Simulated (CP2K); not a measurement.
**GeBrCl2 (SMILES [Cl][Ge]([Cl])[Br]) at GFN2-xTB**

What is the vertical electron affinity of GeBrCl2 at GFN2-xTB? 

The calculation is run with CP2K 2026.2.

1 further run of the same task is left out (set aside as unsound or not needed).

### Step 1. The system as given

GeBrCl2: 4 atoms, total charge 0, spin state doublet. As SMILES, `[Cl][Ge]([Cl])[Br]`. The shape comes from GFN2-xTB, which is rough for such elements, and wasn't checked as a minimum.

Bond lengths: Cl1–Ge2 2.185 Å, Ge2–Cl3 2.185 Å, Ge2–Br4 2.411 Å. Angles: Cl1–Ge2–Cl3 105.3°, Cl1–Ge2–Br4 105.8°, Cl3–Ge2–Br4 105.8°.

### Step 2. Energy and forces at GFN2-xTB

The input, qs.inp:

```
&GLOBAL
    PROJECT qs
    RUN_TYPE ENERGY_FORCE
    PRINT_LEVEL MEDIUM
&END GLOBAL

&FORCE_EVAL
    METHOD QS
    &DFT
        MULTIPLICITY 2
        UNRESTRICTED_KOHN_SHAM T
        # Quickstep
        &QS
            METHOD XTB
            EPS_DEFAULT 1.0E-10
            &XTB
                GFN_TYPE TBLITE
                &TBLITE
                    METHOD GFN2
                &END TBLITE
                CHECK_ATOMIC_CHARGES F
            &END XTB
        &END QS
        # cluster boundary conditions
        &POISSON
            PERIODIC NONE
            POISSON_SOLVER ANALYTIC
        &END POISSON
        # self-consistent field
        &SCF
            SCF_GUESS ATOMIC
            EPS_SCF 1.0E-06
            MAX_SCF 150
            ADDED_MOS 4
            &DIAGONALIZATION
                ALGORITHM STANDARD
            &END DIAGONALIZATION
            &MIXING
                METHOD DIRECT_P_MIXING
                ALPHA 0.4
            &END MIXING
        &END SCF
        # extra output
        &PRINT
            &MOMENTS
                PERIODIC F
                REFERENCE COM
                MAX_MOMENT 1
            &END MOMENTS
            &MO ON
                ENERGIES T
                OCCUPATION_NUMBERS T
                NDIGITS 6
                &EACH
                    QS_SCF 0
                &END EACH
                ADD_LAST NUMERIC
            &END MO
            &HIRSHFELD OFF
            &END HIRSHFELD
        &END PRINT
    &END DFT
    # atoms, cell and kinds
    &SUBSYS
        # box in angstrom
        &CELL
            ABC 18.4 18.6 19.4
            PERIODIC NONE
        &END CELL
        &COORD
            UNIT bohr
            Cl    -0.8040029     0.4055163     3.7575125
            Ge    -0.8023777    -0.9582612    -0.1404633
            Cl     3.0782127    -2.1666277    -0.8729968
            Br    -1.4718510     2.7193915    -2.7440713
        &END COORD
        &TOPOLOGY
            &CENTER_COORDINATES
            &END CENTER_COORDINATES
        &END TOPOLOGY
    &END SUBSYS
    &PRINT
        &FORCES ON
        &END FORCES
    &END PRINT
&END FORCE_EVAL
```

Launch:

```console
$ OMP_NUM_THREADS=1 cp2k.psmp -i qs.inp -o qs.out
```

Output:

```text
CP2K| version string:                                       CP2K version 2026.2
[...]
 GLOBAL| Method name                                                        CP2K
[...]
 GLOBAL| Run type                                                   ENERGY_FORCE
[...]
                             - Atoms:                                          4
[...]
                             - Spherical basis functions:                     36
[...]
 Number of electrons:                                                         13
[...]
  *** SCF run converged in    24 steps ***
[...]
  Fermi energy:                                                -0.41089154293061
[...]
 TB_DIPOLE| Moment [Debye]         -1.03618432      -1.20395011      -0.19966147
 TB_DIPOLE| Derivative [a.u.]       0.00000000       0.00000000       0.00000000
[...]
 ENERGY| Total FORCE_EVAL ( QS ) energy [hartree]            -15.257573116568834
 FORCES| Atomic forces [hartree/bohr]
 FORCES|   Atom     x               y               z               |f|
 FORCES|      1 -5.54879977E-05 -2.31752074E-05 -1.95520807E-04   2.04559023E-04
 FORCES|      2  2.09474718E-04  6.09160074E-05  1.28569787E-04   2.53220472E-04
 FORCES|      3 -2.04148243E-04  7.25674284E-05 -3.35913890E-05   2.19250811E-04
 FORCES|      4  5.01615230E-05 -1.10308228E-04  1.00542408E-04   1.57457485E-04
 FORCES| Sum     2.26598254E-17 -1.86482774E-17 -1.80248611E-17
 FORCES| Total atomic force                                       3.44401155E-17
[...]
```

It took 0.24 s on 1 thread of Arm Neoverse V2, shared host.

### Step 3. The singlet anion

The input, job.inp:

```
&force_eval
   method QS
   &dft
      charge -1
      multiplicity 1
      &qs
         method XTB
         eps_default 1.0E-10
         &xtb
            gfn_type TBLITE
            &tblite
               method GFN2
            &end tblite
            check_atomic_charges F
         &end xtb
      &end qs
      &poisson
         periodic NONE
         poisson_solver ANALYTIC
      &end poisson
      &scf
         scf_guess ATOMIC
         eps_scf 1.0E-06
         max_scf 150
         added_mos 2
         &diagonalization
            algorithm STANDARD
         &end diagonalization
         &mixing
            method DIRECT_P_MIXING
            alpha 0.4
         &end mixing
      &end scf
      &print
         &moments
            periodic F
            reference COM
            max_moment 1
         &end moments
         &mo ON
            energies T
            occupation_numbers T
            ndigits 6
            &each
               qs_scf 0
            &end each
            add_last NUMERIC
         &end mo
         &hirshfeld OFF
         &end hirshfeld
      &end print
   &end dft
   &subsys
      &cell
         abc [angstrom] 18.4 18.6 19.4
         periodic NONE
      &end cell
      &coord
         UNIT bohr
         Cl    -0.8040029     0.4055163     3.7575125
         Ge    -0.8023777    -0.9582612    -0.1404633
         Cl     3.0782127    -2.1666277    -0.8729968
         Br    -1.4718510     2.7193915    -2.7440713
      &end coord
      &topology
         &center_coordinates
         &end center_coordinates
      &end topology
   &end subsys
   &print
      &forces ON
      &end forces
   &end print
&end force_eval

&global
   project_name job
   run_type ENERGY_FORCE
   print_level MEDIUM
&end global
```

Launch:

```console
$ OMP_NUM_THREADS=1 cp2k.psmp job.inp > job.out
```

Output:

```text
CP2K| version string:                                       CP2K version 2026.2
[...]
 GLOBAL| Method name                                                        CP2K
[...]
 GLOBAL| Run type                                                   ENERGY_FORCE
[...]
                             - Atoms:                                          4
[...]
                             - Spherical basis functions:                     36
[...]
 Number of electrons:                                                         26
[...]
  *** SCF run converged in    16 steps ***
[...]
  Fermi energy:                                                -0.02208898949161
[...]
 TB_DIPOLE| Moment [Debye]         -2.73291416      -0.86707226      -1.80871151
 TB_DIPOLE| Derivative [a.u.]       0.00000000       0.00000000       0.00000000
[...]
 ENERGY| Total FORCE_EVAL ( QS ) energy [hartree]            -15.566341147902770
 FORCES| Atomic forces [hartree/bohr]
 FORCES|   Atom     x               y               z               |f|
 FORCES|      1  6.20426849E-03  1.34185480E-02  2.43362918E-02   2.84746462E-02
 FORCES|      2 -3.68941579E-02 -3.05372012E-02 -1.39831647E-02   4.98921681E-02
 FORCES|      3  2.83566770E-02 -1.26171952E-03 -2.09986792E-03   2.84622998E-02
 FORCES|      4  2.33321241E-03  1.83803727E-02 -8.25325916E-03   2.02829551E-02
 FORCES| Sum     7.80625564E-18  6.93889390E-18  1.21430643E-17
 FORCES| Total atomic force                                       1.60168626E-17
[...]
```

It took 0.2 s on 1 thread of Arm Neoverse V2, shared host.

### Step 4. Summary of results

Level: GFN2-xTB.

```
                                                  quantity         value
                             doublet GeBrCl2: total energy  -15.25757 Eh
doublet GeBrCl2: dipole moment (from atomic charges alone)        1.60 D
       doublet GeBrCl2: HOMO energy (highest over α and β)     -11.28 eV
        doublet GeBrCl2: LUMO energy (lowest over α and β)     -11.09 eV
                 doublet GeBrCl2: largest force on an atom    0.013 eV/Å
                               singlet anion: total energy  -15.56634 Eh
                                singlet anion: HOMO energy      -5.75 eV
                                singlet anion: LUMO energy       0.29 eV
                              singlet anion: HOMO–LUMO gap       6.04 eV
                   singlet anion: largest force on an atom    2.566 eV/Å
         vertical electron affinity (to the singlet anion)      8.402 eV
```

**Reading.** At fixed nuclei the extra electron is bound by 8.40 eV (811 kJ/mol). A minimal valence basis can't be trusted even for the sign of an electron affinity. xTB total energies overstate such differences by several eV unless an empirical shift is taken off; none is applied here. The dipole (doublet GeBrCl2) comes from point charges on the atoms alone, without atomic dipoles, so it is partial.
